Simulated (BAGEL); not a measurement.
# HF/STO-3G (density fitting with qzvpp-jkfit) run of C2H3BClF (SMILES FB/C=C\Cl)

Aim: the vertical singlet–triplet gap of C2H3BClF at HF/STO-3G (density fitting with qzvpp-jkfit), from 2 runs. 

The calculation is run with BAGEL 1.2.2.

30 further runs of the same task are left out: 30 set aside as unsound or not needed.

## 1. The structure to begin with

C2H3BClF has 8 atoms, charge 0, and is taken as a singlet. As SMILES, `FB/C=C\Cl`. The coordinates come from a GFN2-xTB relaxation. This is one conformer, not always the lowest.

Bond lengths: F1–B2 1.316 Å, B2–C3 1.551 Å, C3–C4 1.338 Å, C4–Cl5 1.705 Å, B2–H6 1.174 Å, C3–H7 1.083 Å, C4–H8 1.082 Å. Angles: F1–B2–C3 120.9°, B2–C3–C4 128.0°, C3–C4–Cl5 124.8°, F1–B2–H6 116.3°, C3–B2–H6 122.7°, B2–C3–H7 117.3°, C4–C3–H7 114.6°, C3–C4–H8 122.7°, Cl5–C4–H8 112.5°.

## 2. A single-point energy at HF/STO-3G (density fitting with qzvpp-jkfit)

The input, calc.json:

```json
{ "bagel" : [

{
  "title" : "molecule",
  "basis" : "sto-3g",
  "df_basis" : "qzvpp-jkfit",
  "angstrom" : true,
  "geometry" : [
    { "atom" : "F", "xyz" : [   -1.338680,    1.388340,    0.634130 ] },
    { "atom" : "B", "xyz" : [   -0.771580,    0.278440,    1.057900 ] },
    { "atom" : "C", "xyz" : [    0.258870,   -0.476180,    0.178330 ] },
    { "atom" : "C", "xyz" : [    0.680350,   -0.160500,   -1.051190 ] },
    { "atom" : "Cl", "xyz" : [    0.150760,    1.191890,   -1.944190 ] },
    { "atom" : "H", "xyz" : [   -1.089120,   -0.094230,    2.124940 ] },
    { "atom" : "H", "xyz" : [    0.702360,   -1.373690,    0.591040 ] },
    { "atom" : "H", "xyz" : [    1.407050,   -0.754060,   -1.590970 ] }
  ]
},
{ "title" : "hf" },
{ "title" : "print", "file" : "orbitals.molden", "orbitals" : true }

]}
```

Launch:

```bash
$ BAGEL_NUM_THREADS=1 BAGEL calc.json > calc.out
```

The log of the run:

```text
* using 1 threads per process

  ===============================================================
  ===============================================================

  *** Geometry ***

  { "atom" : "F", "xyz" : [     -2.529739,      2.623582,      1.198332 ] },
  { "atom" : "B", "xyz" : [     -1.458075,      0.526175,      1.999141 ] },
  { "atom" : "C", "xyz" : [      0.489193,     -0.899850,      0.336995 ] },
  { "atom" : "C", "xyz" : [      1.285675,     -0.303301,     -1.986461 ] },
  { "atom" : "Cl", "xyz" : [      0.284895,      2.252346,     -3.673987 ] },
  { "atom" : "H", "xyz" : [     -2.058139,     -0.178069,      4.015555 ] },
  { "atom" : "H", "xyz" : [      1.327268,     -2.595898,      1.116904 ] },
  { "atom" : "H", "xyz" : [      2.658939,     -1.424967,     -3.006498 ] },

  Number of auxiliary basis functions:      484

  Since a DF basis is specified, we compute 2- and 3-index integrals:
    o Being stored without compression. Storage requirement is 0.004 GB

  Number of basis functions:       32
  Number of electrons      :       46

    * METHOD: MOLECULE                             0.17

  *** RHF ***

  === Nuclear Repulsion ===
   190.9317196402

      * DIIS with orbital gradients will be used.

  === RHF iteration (sto-3g) ===
      0       -653.45571118          0.01623875           0.02
      1       -653.54814968          0.00547373           0.02
      2       -653.55717767          0.00122913           0.02
      3       -653.55788385          0.00046996           0.02
      4       -653.55796267          0.00009140           0.02
      5       -653.55797030          0.00002042           0.02
      6       -653.55797064          0.00000532           0.02
      7       -653.55797066          0.00000155           0.02
      8       -653.55797066          0.00000034           0.02
      9       -653.55797066          0.00000014           0.02
     10       -653.55797066          0.00000005           0.02
     11       -653.55797066          0.00000001           0.02
     12       -653.55797066          0.00000000           0.02
    * SCF iteration converged.

    * Permanent dipole moment:
           (   -0.359822,     0.694563,    -0.285968) a.u.

    * METHOD: HF                                   0.36

    * METHOD: PRINT                                0.00

  ===============================================================
```

It took 0.64 s on 1 thread of Arm Neoverse V1, shared host.

## 3. The triplet, same level

The input, input.json:

```json
{ "bagel" : [

{
  "title" : "molecule",
  "basis" : "sto-3g",
  "df_basis" : "qzvpp-jkfit",
  "angstrom" : "true",
  "geometry" : [
    { "atom" : "F", "xyz" : [   -1.338680,    1.388340,    0.634130 ] },
    { "atom" : "B", "xyz" : [   -0.771580,    0.278440,    1.057900 ] },
    { "atom" : "C", "xyz" : [    0.258870,   -0.476180,    0.178330 ] },
    { "atom" : "C", "xyz" : [    0.680350,   -0.160500,   -1.051190 ] },
    { "atom" : "Cl", "xyz" : [    0.150760,    1.191890,   -1.944190 ] },
    { "atom" : "H", "xyz" : [   -1.089120,   -0.094230,    2.124940 ] },
    { "atom" : "H", "xyz" : [    0.702360,   -1.373690,    0.591040 ] },
    { "atom" : "H", "xyz" : [    1.407050,   -0.754060,   -1.590970 ] }
  ]
},
{
  "title" : "uhf",
  "nopen" : 2
},
{
  "title" : "print",
  "file" : "orbitals.molden",
  "orbitals" : "true"
}

]}
```

Launch:

```bash
$ BAGEL_NUM_THREADS=1 BAGEL input.json > input.out
```

The log of the run:

```text
* using 1 threads per process

  ===============================================================
  ===============================================================

  *** Geometry ***

  { "atom" : "F", "xyz" : [     -2.529739,      2.623582,      1.198332 ] },
  { "atom" : "B", "xyz" : [     -1.458075,      0.526175,      1.999141 ] },
  { "atom" : "C", "xyz" : [      0.489193,     -0.899850,      0.336995 ] },
  { "atom" : "C", "xyz" : [      1.285675,     -0.303301,     -1.986461 ] },
  { "atom" : "Cl", "xyz" : [      0.284895,      2.252346,     -3.673987 ] },
  { "atom" : "H", "xyz" : [     -2.058139,     -0.178069,      4.015555 ] },
  { "atom" : "H", "xyz" : [      1.327268,     -2.595898,      1.116904 ] },
  { "atom" : "H", "xyz" : [      2.658939,     -1.424967,     -3.006498 ] },

  Number of auxiliary basis functions:      484

  Since a DF basis is specified, we compute 2- and 3-index integrals:
    o Being stored without compression. Storage requirement is 0.004 GB

  Number of basis functions:       32
  Number of electrons      :       46

    * METHOD: MOLECULE                             0.17

  *** Open-shell HF ***

  === Nuclear Repulsion ===
   190.9317196402

      * DIIS with orbital gradients will be used.

  === UHF iteration (sto-3g) ===
      0       -653.31073996          0.03027310           0.04
      1       -653.42113834          0.01125431           0.04
      2       -653.43824346          0.00367951           0.04
      3       -653.44206167          0.00191659           0.04
      4       -653.44450002          0.00069482           0.04
      5       -653.44487220          0.00013701           0.04
      6       -653.44489080          0.00005016           0.04
      7       -653.44489382          0.00002411           0.04
      8       -653.44489509          0.00000459           0.04
      9       -653.44489516          0.00000234           0.04
     10       -653.44489519          0.00000103           0.04
     11       -653.44489519          0.00000034           0.04
     12       -653.44489519          0.00000011           0.04
     13       -653.44489519          0.00000006           0.04
     14       -653.44489519          0.00000002           0.04
     15       -653.44489519          0.00000001           0.04
     16       -653.44489519          0.00000000           0.04
    * SCF iteration converged.

    * S^2 (UHF) is 2.0198

    * Permanent dipole moment:
           (   -0.437893,     0.778111,    -0.256135) a.u.

    * METHOD: UHF                                  0.79

    * METHOD: PRINT                                0.00

  ===============================================================
```

Run time: 1.1 s. Hardware: 1 thread of Arm Neoverse V1, shared host.

## 4. Summary of results

At HF/STO-3G (density fitting with qzvpp-jkfit):

```
                                        quantity          value
                           singlet: total energy  -653.55797 Eh
                          singlet: dipole moment         2.12 D
                            singlet: HOMO energy       -8.84 eV
                            singlet: LUMO energy        5.26 eV
                          singlet: HOMO–LUMO gap       14.10 eV
                           triplet: total energy  -653.44490 Eh
                          triplet: dipole moment         2.36 D
                                   triplet: ⟨S²⟩          2.020
vertical energy of the triplet above the singlet       3.077 eV
```

At this shape the triplet lies 3.08 eV (71 kcal/mol) above the singlet. In a minimal basis such a difference can be off by several eV, whatever the method.
